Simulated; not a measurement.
# CHBrClF (bromochlorofluoromethane) at B3LYP5-D4/cc-pVDZ-DK (sfX2C, density fitting with cc-pVTZ-jkfit, damping of pbe)

Aim: the energy difference between two shapes of CHBrClF (bromochlorofluoromethane) at B3LYP5-D4/cc-pVDZ-DK (sfX2C, density fitting with cc-pVTZ-jkfit, damping of pbe), from 2 runs. 

The calculation is run with an electronic-structure code.

### 1 The molecule

CHBrClF has 5 atoms, charge 0, and is taken as a singlet. As SMILES, `FC(Cl)Br`. Geometry: relaxed at PBE0-D4/def2-TZVP.

Bond lengths: F1–C2 1.339 Å, C2–Cl3 1.753 Å, C2–Br4 1.934 Å, C2–H5 1.087 Å. Angles: F1–C2–Cl3 109.8°, F1–C2–Br4 109.3°, Cl3–C2–Br4 111.8°, F1–C2–H5 109.9°, Cl3–C2–H5 108.8°, Br4–C2–H5 107.2°.

### 2 Energy and forces at B3LYP5-D4/cc-pVDZ-DK (sfX2C, density fitting with cc-pVTZ-jkfit, damping of pbe)

Contents of run.yaml:

```yaml
crystal:
  periodic: [false, false, false]
  atoms:
    - {symbol: F, position_ang: [-0.468900, 0.166900, 1.292700]}
    - {symbol: C, position_ang: [0.049600, 0.103800, 0.059700]}
    - {symbol: Cl, position_ang: [1.396100, -1.018300, 0.038800]}
    - {symbol: Br, position_ang: [-1.333700, -0.411000, -1.190000]}
    - {symbol: H, position_ang: [0.406800, 1.084900, -0.242500]}
basis:
  gaussian: {orbitals: cc-pVDZ-DK.json, fitting: {mean_field: cc-pVTZ-jkfit}}
hamiltonian: {xc: {name: B3LYP5}, dispersion: {method: d4, functional: pbe}}
accuracy: high
output: {forces: true}
```

The basis set cc-pVDZ-DK is read from a file made from the Basis Set Exchange's data (not shown).

Command:

```console
$ dft run run.yaml --threads 1 --pin off --max-ram 2610MiB --events-out events.jsonl --progress --plain --runs-dir runs
```

What it wrote:

```text
Warning: RAYON_NUM_THREADS=1 ignored (pool sized by the plan → 1); use --threads N
Functional definition: B3LYP5
  name "B3LYP5"
  parameter a0 = 0.2
  parameter ax = 0.72
  parameter ac = 0.81
  exchange = (1 - a0 - ax)*slater_x + ax*b88_x + a0*exact_x
  correlation = (1 - ac)*vwn5_c + ac*lyp_c
516 factors; integrals over basis functions are off by at most 1.6e-1 eV
mean field evaluation 1: about -87244.8643 eV, gradient 1.9e1 eV
mean field evaluation 2: about -87244.5024 eV, gradient 2.6e1 eV
mean field evaluation 4: about -87245.4631 eV, gradient 6.0e-1 eV
mean field evaluation 8: about -87245.4628 eV, gradient 1.9e-2 eV
mean field evaluation 16: about -87245.4628 eV, gradient 3.3e-7 eV
mean field -87245.46284102 eV, -3206.2116223088 hartree, gradient 4.0e-8 eV, S^2 0.000000; 0 other end points of the search recorded, 0 dependent functions left out
the calculation of the forces begins
reference -87245.46287351 eV, -3206.2116235026 hartree; 34, 34 occupied and 44, 44 virtual orbitals, 516 factors
Total energy: -87245.58111766 eV, -3206.2159688953 hartree
Relativity: scalar
Atom 0 at    -0.468900     0.166900     1.292700 Å, force    -0.221303     0.038792     0.506801 eV/Å
Atom 1 at     0.049600     0.103800     0.059700 Å, force    -0.088273     0.267049     0.011935 eV/Å
Atom 2 at     1.396100    -1.018300     0.038800 Å, force     0.637507    -0.480456    -0.004997 eV/Å
Atom 3 at    -1.333700    -0.411000    -1.190000 Å, force    -0.440237    -0.121909    -0.392443 eV/Å
Atom 4 at     0.406800     1.084900    -0.242500 Å, force     0.112306     0.296523    -0.121296 eV/Å
Dipole moment:     0.089304     0.213078    -0.092782 e Å
```

Run time: 5.7 s. Hardware: 1 thread of Arm Neoverse V1, shared host; peak memory 0.16 GiB.

### 3 The distorted shape at the same level

Contents of run.yaml:

```yaml
crystal:
  periodic: [false, false, false]
  atoms:
    - {symbol: F, position_ang: [-0.468508, 0.203879, 1.284449]}
    - {symbol: C, position_ang: [0.038246, 0.096414, 0.027599]}
    - {symbol: Cl, position_ang: [1.398326, -0.992100, 0.020221]}
    - {symbol: Br, position_ang: [-1.340150, -0.404275, -1.194090]}
    - {symbol: H, position_ang: [0.405385, 1.066623, -0.236448]}
basis:
  gaussian: {orbitals: cc-pVDZ-DK.json, fitting: {mean_field: cc-pVTZ-jkfit}}
hamiltonian: {xc: {name: B3LYP5}, dispersion: {method: d4, functional: pbe}}
accuracy: high
output: {forces: true}
```

The basis set cc-pVDZ-DK is read from a file made from the Basis Set Exchange's data (not shown).

Command:

```console
$ dft run run.yaml --threads 1 --pin off --max-ram 2610MiB --events-out events.jsonl --progress --plain --runs-dir runs
```

What it wrote, cut to the lines that bear on the results:

```text
Warning: RAYON_NUM_THREADS=1 ignored (pool sized by the plan → 1); use --threads N
Functional definition: B3LYP5
  name "B3LYP5"
[...]
516 factors; integrals over basis functions are off by at most 1.6e-1 eV
[...]
mean field -87245.41648706 eV, -3206.2099188323 hartree, gradient 3.7e-8 eV, S^2 0.000000; 0 other end points of the search recorded, 0 dependent functions left out
[...]
reference -87245.41651948 eV, -3206.2099200235 hartree; 34, 34 occupied and 44, 44 virtual orbitals, 516 factors
Total energy: -87245.53473333 eV, -3206.2142643025 hartree
Relativity: scalar
Atom 0 at    -0.468508     0.203879     1.284449 Å, force    -0.144300    -0.255135     0.074934 eV/Å
Atom 1 at     0.038246     0.096414     0.027599 Å, force    -0.198795     0.411771     0.979622 eV/Å
Atom 2 at     1.398326    -0.992100     0.020221 Å, force     0.729349    -0.755549     0.007748 eV/Å
Atom 3 at    -1.340150    -0.404275    -1.194090 Å, force    -0.619117    -0.231980    -0.530260 eV/Å
Atom 4 at     0.405385     1.066623    -0.236448 Å, force     0.232863     0.830893    -0.532043 eV/Å
Dipole moment:     0.077505     0.189768    -0.132538 e Å
```

It took 5.1 s on 1 thread of Arm Neoverse V1, shared host; peak memory 0.16 GiB.

### 4 Summary of results

Level: B3LYP5-D4/cc-pVDZ-DK (sfX2C, density fitting with cc-pVTZ-jkfit, damping of pbe).

| quantity | value |
| --- | --- |
| first shape: total energy | -3206.21597 Eh |
| first shape: dipole moment | 1.20 D |
| first shape: dispersion energy | -11.41 kJ/mol |
| first shape: largest force on an atom | 0.798 eV/Å |
| distorted shape: total energy | -3206.21426 Eh |
| distorted shape: dipole moment | 1.17 D |
| distorted shape: dispersion energy | -11.41 kJ/mol |
| distorted shape: largest force on an atom | 1.081 eV/Å |
| energy change with the atoms displaced | 0.046 eV |

What this shows: With the atoms displaced the energy rises by 0.05 eV (1.1 kcal/mol). The first shape isn't relaxed at this level, so the change isn't measured from a minimum. The largest force (first shape) is 0.80 eV/Å: the shape isn't a stationary point for this species at this level. Mulliken charges (first shape) run from -0.14 on F1 to +0.11 on C2. Mulliken charges (distorted shape) run from -0.16 on F1 to +0.12 on C2.
